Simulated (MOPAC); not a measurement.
# C4H10Hg (diethylmercury): PM3

Aim: the vertical ionisation energy of C4H10Hg (diethylmercury) at PM3, from 2 runs. 

The results are computed with MOPAC 23.2.5.

7 further runs of the same task are left out: 1 that didn't finish, 6 set aside as unsound or not needed.

## (1) The structure to begin with

C4H10Hg has 15 atoms, charge 0, and is taken as a singlet. SMILES: `C[CH2][Hg][CH2]C`. Geometry: optimised at PM3.

Bond lengths: C1–C2 1.496 Å, C2–Hg3 2.094 Å, Hg3–C4 2.094 Å, C4–C5 1.496 Å, C1–H6 1.100 Å, C1–H7 1.100 Å, C1–H8 1.100 Å, C2–H9 1.095 Å, C2–H10 1.095 Å, C4–H11 1.095 Å, C4–H12 1.095 Å, C5–H13 1.100 Å, C5–H14 1.100 Å, C5–H15 1.100 Å. Some angles: C1–C2–Hg3 99.6°, C2–Hg3–C4 177.3°, Hg3–C4–C5 99.6°, C1–C2–H9 112.9°, C1–C2–H10 112.9°, Hg3–C2–H9 111.8°, Hg3–C2–H10 111.8°, C2–C1–H6 111.3°, C2–C1–H7 112.7°, C2–C1–H8 111.3°.

## (2) The harmonic vibrations at PM3

job.mop

```
PM3 THERMO SINGLET FORCE AUX(PRECISION=6) T=10M THREADS=1
diethylmercury

C      0.255539 1     1.840358 1     1.543211 1
C      1.113494 1     0.645064 1     1.814202 1
Hg     0.548531 1    -0.564923 1     0.200818 1
C     -0.083461 1    -1.705001 1    -1.438404 1
C     -1.204138 1    -0.842288 1    -1.926309 1
H     -0.811738 1     1.574409 1     1.542588 1
H      0.388167 1     2.636902 1     2.290013 1
H      0.481293 1     2.279843 1     0.560514 1
H      0.892328 1     0.170372 1     2.776089 1
H      2.184072 1     0.875191 1     1.795013 1
H     -0.414758 1    -2.704079 1    -1.135830 1
H      0.713389 1    -1.828851 1    -2.179465 1
H     -0.846627 1     0.161966 1    -2.197366 1
H     -1.703799 1    -1.256434 1    -2.814345 1
H     -1.975938 1    -0.714525 1    -1.153132 1
```

On the command line:

```sh
$ mopac job.mop
```

job.out:

```text
MOPAC v23.2.5
PM3 CALCULATION RESULTS
[...]
           Empirical Formula: C4 H10 Hg  =    15 atoms
      MOLECULAR POINT GROUP   :   C2v
[...]
 DIPOLE           X         Y         Z       TOTAL
 POINT-CHG.     0.357    -0.052     0.025     0.362
 HYBRID        -0.337     0.049    -0.024     0.342
 SUM            0.020    -0.003     0.001     0.020
          GRADIENT NORM =   0.00782
[...]
         ENERGY IS NOT MEANINGFULL. ZERO POINT ENERGY PRINTED
[...]
 FREQUENCY           -96.66         C  4 -- C  5         +10.2% (-99.9%)      0.4%
[...]
 FREQUENCY            80.79         C  1 -- Hg 3          +9.0% (648.3%)      1.5%
[...]
 FREQUENCY          3111.27         C  4 -- H 12         +13.0% ( 48.9%)     95.2%
[...]
 FREQUENCY          3111.66         C  2 -- H 10         +13.0% ( 48.9%)     99.3%
[...]
 FREQUENCY          3166.65         C  5 -- H 15         +18.2% ( 41.1%)     94.3%
[...]
 FREQUENCY          3166.68         C  1 -- H  6         +18.2% ( 41.1%)     98.5%
[...]
   TEMP. (K)   PARTITION FUNCTION   H.O.F.    ENTHALPY  HEAT CAPACITY ENTROPY
                                   KCAL/MOL   CAL/MOLE    CAL/K/MOL  CAL/K/MOL
 298.00  VIB.     0.1111D+03                  3294.0530    21.1568    20.4145
         ROT.     0.1116D+06                   888.2803     2.9808    26.0768
         INT.     0.1239D+08                  4182.3333    24.1376    46.4913
         TRA.     0.4023D+28                  1480.4672     4.9680    42.5492
         TOT.                       15.689    5662.8005    29.1056    89.0404
 200.00  VIB.     0.1728D+02                  1537.3395    14.8443    13.3495
         ROT.     0.6134D+05                   596.1613     2.9808    24.8881
[...]
           FORCE CONSTANT IN CARTESIAN COORDINATES (Millidynes/A)
    ATOM   CHEMICAL       X               Y               Z
   NUMBER   SYMBOL  FORCE CONSTANT  FORCE CONSTANT  FORCE CONSTANT
      1       C        8.713831        8.060555        8.146905
      2       C        7.776752        5.216725        7.714414
      3      Hg        0.754952        4.489934        0.519047
      4       C        8.229155        4.770053        7.708684
      5       C        8.613066        8.160044        8.148181
      6       H        1.115143        1.578244        4.021497
      7       H        1.329696        4.700009        0.669811
      8       H        1.469327        1.832791        3.412766
      9       H        1.542691        1.527236        3.483218
     10       H        1.203184        1.291170        4.058791
[...]
 * JOB ENDED NORMALLY *
[...]
```

Run time: 0.1 s. Hardware: 1 thread of Intel Xeon 6975P-C (Granite Rapids), shared host.

## (3) The doublet cation: a single-point energy at PM3

input.mop

```
PM3 DISP CHARGE=1 1SCF DOUBLET UHF AUX(PRECISION=6) THREADS=1
C4H10Hg, PM3

C      0.255539 +1     1.840358 +1     1.543211 +1
C      1.113494 +1     0.645064 +1     1.814202 +1
Hg     0.548531 +1    -0.564923 +1     0.200818 +1
C     -0.083461 +1    -1.705001 +1    -1.438404 +1
C     -1.204138 +1    -0.842288 +1    -1.926309 +1
H     -0.811738 +1     1.574409 +1     1.542588 +1
H      0.388167 +1     2.636902 +1     2.290013 +1
H      0.481293 +1     2.279843 +1     0.560514 +1
H      0.892328 +1     0.170372 +1     2.776089 +1
H      2.184072 +1     0.875191 +1     1.795013 +1
H     -0.414758 +1    -2.704079 +1    -1.135830 +1
H      0.713389 +1    -1.828851 +1    -2.179465 +1
H     -0.846627 +1     0.161966 +1    -2.197366 +1
H     -1.703799 +1    -1.256434 +1    -2.814345 +1
H     -1.975938 +1    -0.714525 +1    -1.153132 +1
```

On the command line:

```sh
$ mopac input.mop
```

input.out (excerpt; [...] marks lines left out):

```text
MOPAC v23.2.5
PM3 CALCULATION RESULTS
[...]
           Empirical Formula: C4 H10 Hg  =    15 atoms
      MOLECULAR POINT GROUP   :   C2v
[...]
     SCF FIELD WAS ACHIEVED
[...]
                              SUM =        207.09586 KCAL/MOL = FINAL HEAT OF FORMATION
          TOTAL ENERGY            =       -648.44464 EV
          ELECTRONIC ENERGY       =      -2390.51409 EV
          CORE-CORE REPULSION     =       1742.06945 EV
          COSMO AREA              =        141.90 SQUARE ANGSTROMS
          COSMO VOLUME            =        126.76 CUBIC ANGSTROMS
          IONIZATION POTENTIAL    =         14.512584 EV
          ALPHA SOMO LUMO (EV)    =        -14.654 -4.957
          BETA  SOMO LUMO (EV)    =        -14.513 -7.863
          NO. OF ALPHA ELECTRONS  =         14
          NO. OF BETA  ELECTRONS  =         13
          MOLECULAR WEIGHT        =        258.7130         POINT GROUP:  C2v
[...]
                             CARTESIAN COORDINATES
   1    C        0.255539000     1.840358000     1.543211000
[...]
              NET ATOMIC CHARGES AND DIPOLE CONTRIBUTIONS
  ATOM NO.   TYPE          CHARGE      No. of ELECS.   s-Pop       p-Pop
    1          C          -0.104451        4.1045     1.13055     2.97390
    2          C          -0.171217        4.1712     1.19991     2.97131
    3         Hg           0.763101        1.2369     0.28816     0.94874
    4          C          -0.171216        4.1712     1.19991     2.97131
    5          C          -0.104452        4.1045     1.13055     2.97390
    6          H           0.050609        0.9494     0.94939
    7          H           0.102497        0.8975     0.89750
    8          H           0.050822        0.9492     0.94918
    9          H           0.095001        0.9050     0.90500
   10          H           0.095188        0.9048     0.90481
   11          H           0.095194        0.9048     0.90481
   12          H           0.094995        0.9050     0.90501
[...]
 DIPOLE           X         Y         Z       TOTAL
 POINT-CHG.    -0.275     0.286    -0.106     0.411
 HYBRID        -0.038     0.039    -0.015     0.057
 SUM           -0.313     0.326    -0.120     0.468
[...]
                    (S**2)  =    0.956562
[...]
 * JOB ENDED NORMALLY *
[...]
```

It took 0.04 s on 1 thread of Intel Xeon 6975P-C (Granite Rapids), shared host.

## (4) Outcome

Level: PM3.

| quantity | value |
| --- | --- |
| run 2, PM3: heat of formation | 15.7 kcal/mol |
| run 2, PM3: lowest harmonic wavenumber | 97i cm⁻¹ (imaginary) |
| run 2, PM3: highest harmonic wavenumber | 3167 cm⁻¹ |
| doublet cation: total energy | -23.82990 Eh |
| doublet cation: HOMO energy (over α and β) | -14.51 eV |
| doublet cation: LUMO energy (over α and β) | -7.86 eV |
| doublet cation: heat of formation | 207.1 kcal/mol |
| doublet cation: ⟨S²⟩ | 0.957 |
| vertical ionisation energy (to the doublet cation) | 8.300 eV |

What this shows: Removing an electron at fixed nuclei costs 8.30 eV (191 kcal/mol). 1 mode is imaginary (lowest 97i cm⁻¹): a first-order saddle point. ⟨S²⟩ (doublet cation) is 0.96 where a pure doublet has 0.75: the reference is spin-contaminated.
